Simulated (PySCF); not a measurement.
# CuSiPH3F3 (Cu(PF3)(SiH3)) at 6 levels

Aim: a comparison of 6 runs (HF/3-21G, HF/def2-SVP, r2SCAN/6-31G, B3LYP/6-31G*, PBE0/def2-SVP) of CuSiPH3F3 (Cu(PF3)(SiH3)). Input form: a Python script.

The results are computed with PySCF 2.14.0.

2 further runs of the same task are left out: 1 that didn't finish, 1 set aside as unsound or not needed.

### 1 The molecule

CuSiPH3F3: 9 atoms, total charge 0, spin state singlet. As SMILES, `F[P](F)(F)->[Cu][SiH3]`. The shape comes from GFN2-xTB, which is rough for such elements, and wasn't checked as a minimum.

Bond lengths: Cu1–P2 2.239 Å, P2–F3 1.583 Å, P2–F4 1.583 Å, P2–F5 1.583 Å, Cu1–Si6 2.338 Å, Si6–H7 1.485 Å, Si6–H8 1.485 Å, Si6–H9 1.485 Å. Some angles: Cu1–P2–F3 119.7°, Cu1–P2–F4 124.7°, Cu1–P2–F5 120.2°, F3–P2–F4 95.1°, F3–P2–F5 95.1°, F4–P2–F5 95.1°, P2–Cu1–Si6 178.1°, Cu1–Si6–H7 118.7°, Cu1–Si6–H8 118.5°, Cu1–Si6–H9 118.3°.

### 2 Energy and gradient at HF/3-21G (run 1)

Input file calc.py:

```python
import pyscf.grad
from pyscf import gto

molecule = gto.Mole()
molecule.atom = [
    ('Cu', (0.027060, 0.052030, 0.004740)),
    ('P', (0.013300, 0.010540, 2.243560)),
    ('F', (-1.341280, -0.266850, 3.013290)),
    ('F', (0.458380, 1.215000, 3.170000)),
    ('F', (0.845670, -1.084820, 3.025730)),
    ('Si', (0.006080, 0.025890, -2.333020)),
    ('H', (1.253710, 0.369610, -3.061190)),
    ('H', (-0.937330, 0.926900, -3.042970)),
    ('H', (-0.325580, -1.248280, -3.020150)),
]
molecule.max_memory = 1860
molecule.charge = 0
molecule.basis = '3-21g'
molecule.verbose = 4
molecule.build()

mf = molecule.RHF()
mf.conv_tol = 1e-10
mf.kernel()
if not mf.converged:
    mf = mf.newton().run(mf.mo_coeff, mf.mo_occ)

etot = mf.e_tot
print('E = %.10f Eh' % etot)
grad = mf.Gradients().kernel()
mf.analyze()
```

Command:

```console
$ OMP_NUM_THREADS=1 python calc.py
```

What it wrote:

```text
PySCF version 2.14.0

[... 88 lines left out ...]
Two-electron Energy =                 1617.601228272157414
[... 9 lines left out ...]
MO #6   energy= -35.3204786991935  occ= 2
[... 7 lines left out ...]
MO #14  energy= -5.61359981995623  occ= 2
[... 7 lines left out ...]
MO #22  energy= -3.25395329239286  occ= 2
[... 7 lines left out ...]
MO #30  energy= -0.727815275977558 occ= 2
[... 7 lines left out ...]
MO #38  energy= -0.42225188175956  occ= 2
[... 7 lines left out ...]
MO #46  energy= 0.00170681797674223 occ= 0
[... 7 lines left out ...]
MO #54  energy= 0.30443683224723   occ= 0
[... 7 lines left out ...]
MO #62  energy= 0.558338487142021  occ= 0
[... 7 lines left out ...]
MO #70  energy= 2.05147023732897   occ= 0
[... 7 lines left out ...]
MO #78  energy= 2.44367446632289   occ= 0
[... 7 lines left out ...]
MO #86  energy= 4.28997505223212   occ= 0
[... 59 lines left out ...]
pop of  3 F 3pz           0.00238
pop of  4 F 1s            1.99987
pop of  4 F 2s            1.86755
pop of  4 F 3s            0.00328
pop of  4 F 2px           1.86369
pop of  4 F 2py           1.80872
pop of  4 F 2pz           1.86942
pop of  4 F 3px           0.00099
pop of  4 F 3py           0.00125
pop of  4 F 3pz           0.00222
pop of  5 Si 1s           2.00000
pop of  5 Si 2s           1.99987
pop of  5 Si 3s           1.24472
pop of  5 Si 4s           0.00556
pop of  5 Si 2px          1.99984
pop of  5 Si 2py          1.99984
pop of  5 Si 2pz          1.99980
pop of  5 Si 3px          0.85408
pop of  5 Si 3py          0.85431
pop of  5 Si 3pz          1.28855
pop of  5 Si 4px          0.00802
pop of  5 Si 4py          0.00797
pop of  5 Si 4pz          0.00369
pop of  6 H 1s            1.10855
pop of  6 H 2s            0.00173
pop of  7 H 1s            1.10867
pop of  7 H 2s            0.00173
pop of  8 H 1s            1.10855
pop of  8 H 2s            0.00173
 ** Mulliken atomic charges  **
charge of    0Cu =      0.58654
charge of    1P =      1.26010
charge of    2F =     -0.41722
charge of    3F =     -0.41523
charge of    4F =     -0.41698
charge of    5Si =     -0.26624
charge of    6H =     -0.11028
charge of    7H =     -0.11040
charge of    8H =     -0.11029
Dipole moment(X, Y, Z, Debye):  0.15868,  0.27735,  4.52080
```

Run time: 9.9 s. Hardware: 1 thread of Intel Xeon at 2.70GHz, shared host; peak memory 0.17 GiB.

### 3 Energy and forces at HF/def2-SVP (run 2)

Input file input.py:

```python
import pyscf.grad
from pyscf import gto

molecule = gto.M(
    atom='''
Cu   0.027060   0.052030   0.004740
P    0.013300   0.010540   2.243560
F   -1.341280  -0.266850   3.013290
F    0.458380   1.215000   3.170000
F    0.845670  -1.084820   3.025730
Si   0.006080   0.025890  -2.333020
H    1.253710   0.369610  -3.061190
H   -0.937330   0.926900  -3.042970
H   -0.325580  -1.248280  -3.020150
''',
    max_memory=1860,
    basis='def2-svp',
    charge=0,
    verbose=4,
)

calc0 = molecule.RHF()
calc0.conv_tol = 1e-10
calc0.kernel()
if not calc0.converged:
    calc0 = calc0.newton().run(calc0.mo_coeff, calc0.mo_occ)

e_tot = calc0.e_tot
print('E(%s) = %.9f' % ('HF', e_tot))
grad = calc0.Gradients().kernel()
calc0.analyze()
```

Command:

```console
$ OMP_NUM_THREADS=1 python input.py
```

What it wrote:

```text
PySCF version 2.14.0

[... 92 lines left out ...]
MO #4   energy= -40.8986892886172  occ= 2
[... 11 lines left out ...]
MO #16  energy= -5.07976166875884  occ= 2
[... 11 lines left out ...]
MO #28  energy= -0.835363773445146 occ= 2
[... 11 lines left out ...]
MO #40  energy= -0.547540401090653 occ= 2
[... 11 lines left out ...]
MO #52  energy= 0.328165802773196  occ= 0
[... 11 lines left out ...]
MO #64  energy= 0.696235204501005  occ= 0
[... 11 lines left out ...]
MO #76  energy= 1.18595181971738   occ= 0
[... 11 lines left out ...]
MO #88  energy= 1.66610031121304   occ= 0
[... 11 lines left out ...]
MO #100 energy= 2.40489488493705   occ= 0
[... 11 lines left out ...]
MO #112 energy= 3.53596843145825   occ= 0
[... 11 lines left out ...]
MO #124 energy= 6.29965258177897   occ= 0
[... 97 lines left out ...]
pop of  5 Si 2px          1.99999
pop of  5 Si 2py          1.99999
pop of  5 Si 2pz          1.99999
pop of  5 Si 3px          0.79635
pop of  5 Si 3py          0.79650
pop of  5 Si 3pz          1.21526
pop of  5 Si 4px          0.00463
pop of  5 Si 4py          0.00461
pop of  5 Si 4pz          0.00214
pop of  5 Si 3dxy         0.00597
pop of  5 Si 3dyz         0.00490
pop of  5 Si 3dz^2        0.01087
pop of  5 Si 3dxz         0.00528
pop of  5 Si 3dx2-y2      0.00601
pop of  6 H 1s            1.13564
pop of  6 H 2s            0.00147
pop of  6 H 2px           0.00233
pop of  6 H 2py           0.00018
pop of  6 H 2pz           0.00122
pop of  7 H 1s            1.13582
pop of  7 H 2s            0.00147
pop of  7 H 2px           0.00134
pop of  7 H 2py           0.00121
pop of  7 H 2pz           0.00117
pop of  8 H 1s            1.13591
pop of  8 H 2s            0.00147
pop of  8 H 2px           0.00017
pop of  8 H 2py           0.00244
pop of  8 H 2pz           0.00111
 ** Mulliken atomic charges  **
charge of    0Cu =      0.35382
charge of    1P =      1.46392
charge of    2F =     -0.45399
charge of    3F =     -0.45269
charge of    4F =     -0.45382
charge of    5Si =     -0.03428
charge of    6H =     -0.14084
charge of    7H =     -0.14101
charge of    8H =     -0.14111
Dipole moment(X, Y, Z, Debye):  0.12380,  0.20438,  5.04472
```

Run time: 27 s. Hardware: 1 thread of Intel Xeon at 2.70GHz, shared host; peak memory 0.35 GiB.

Runs 3 to 5 aren't shown in full; the table further down has their settings and results.

### 4 Energy and gradient at B3LYP/6-31G(d) (Cartesian functions) (run 6)

Input file calc.py:

```python
from pyscf import gto, dft

mol = gto.M(
    atom='''
Cu       0.027060       0.052030       0.004740
P        0.013300       0.010540       2.243560
F       -1.341280      -0.266850       3.013290
F        0.458380       1.215000       3.170000
F        0.845670      -1.084820       3.025730
Si       0.006080       0.025890      -2.333020
H        1.253710       0.369610      -3.061190
H       -0.937330       0.926900      -3.042970
H       -0.325580      -1.248280      -3.020150
''',
    spin=0,
    verbose=3,
    max_memory=1860,
    charge=0,
    cart=True,
    basis='6-31g*',
)

myscf = dft.RKS(mol, xc='b3lyp')
myscf.grids.level = 5
myscf.conv_tol = 1e-10
myscf.kernel()
if not myscf.converged:
    myscf = myscf.newton().run(myscf.mo_coeff, myscf.mo_occ)

etot = myscf.e_tot
print('Final energy', etot)
grad = myscf.nuc_grad_method().kernel()
dip = myscf.dip_moment()
pop, q = myscf.mulliken_pop()
```

Command:

```console
$ OMP_NUM_THREADS=1 python calc.py
```

What it wrote:

```text
converged SCF energy = -2572.50489328579
Final energy -2572.5048932857917
[... 8 lines left out ...]
Dipole moment(X, Y, Z, Debye):  0.08555,  0.14120,  3.43985
[... 99 lines left out ...]
pop of  4  F 3dxy         0.00370
pop of  4  F 3dxz         0.00264
pop of  4  F 3dyy         0.02668
pop of  4  F 3dyz         0.00375
pop of  4  F 3dzz         0.02009
pop of  5 Si 1s           1.99865
pop of  5 Si 2s           1.99118
pop of  5 Si 3s           1.03009
pop of  5 Si 4s           0.33815
pop of  5 Si 2px          1.98768
pop of  5 Si 2py          1.98767
pop of  5 Si 2pz          1.98779
pop of  5 Si 3px          0.62679
pop of  5 Si 3py          0.62682
pop of  5 Si 3pz          0.72983
pop of  5 Si 4px          0.18426
pop of  5 Si 4py          0.18439
pop of  5 Si 4pz          0.30985
pop of  5 Si 3dxx         0.00811
pop of  5 Si 3dxy         0.02281
pop of  5 Si 3dxz         0.02846
pop of  5 Si 3dyy         0.00889
pop of  5 Si 3dyz         0.02665
pop of  5 Si 3dzz         0.01526
pop of  6  H 1s           0.50819
pop of  6  H 2s           0.55713
pop of  7  H 1s           0.50815
pop of  7  H 2s           0.55725
pop of  8  H 1s           0.50820
pop of  8  H 2s           0.55702
 ** Mulliken atomic charges  **
charge of    0Cu =      0.11565
charge of    1P =      1.04090
charge of    2F =     -0.28973
charge of    3F =     -0.28807
charge of    4F =     -0.28946
charge of    5Si =     -0.09334
charge of    6H =     -0.06531
charge of    7H =     -0.06541
charge of    8H =     -0.06522
```

It took 2.2 min on 1 thread of Intel Xeon at 2.70GHz, shared host; peak memory 1.4 GiB.

### 5 Overview of the runs

| run | level | integration grid | Cartesian functions | energy (Eh) | dipole moment (D) | HOMO energy (eV) | LUMO energy (eV) | wall time |
| --- | --- | --- | --- | --- | --- | --- | --- | --- |
| 1 | HF/3-21G | – | no | -2555.532233 | 4.53 | -8.85 | 0.01 | 9.9 s |
| 2 | HF/def2-SVP | – | no | -2568.050474 | 5.05 | -8.79 | 1.34 | 27 s |
| 3 | r2SCAN/6-31G | 5 | no | -2572.022153 | 1.85 | -5.57 | -3.08 | 2.2 min |
| 4 | B3LYP/6-31G* (spherical functions) | 5 | no | -2572.490731 | 3.46 | -6.69 | -2.34 | 2.1 min |
| 5 | PBE0/def2-SVP | 5 | no | -2571.326868 | 4.05 | -6.90 | -2.10 | 87 s |
| 6 | B3LYP/6-31G* (Cartesian functions) | 5 | yes | -2572.504893 | 3.44 | -6.70 | -2.35 | 2.2 min |

### 6 Outcome

```
                       quantity           value
            run 6: total energy  -2572.50489 Eh
           run 6: dipole moment          3.44 D
             run 6: HOMO energy        -6.70 eV
             run 6: LUMO energy        -2.35 eV
           run 6: HOMO–LUMO gap         4.35 eV
run 6: largest force on an atom      0.776 eV/Å
```

What this shows: The dipole moment (its size) runs from 1.85 D (r2SCAN/6-31G) to 5.05 D (HF/def2-SVP). The two ends differ in method and basis. The HOMO–LUMO gap runs from 2.49 eV (r2SCAN/6-31G) to 10.13 eV (HF/def2-SVP). Totals of different functionals can't be ranked against each other. All runs together took 8.6 min, the longest 2.2 min.
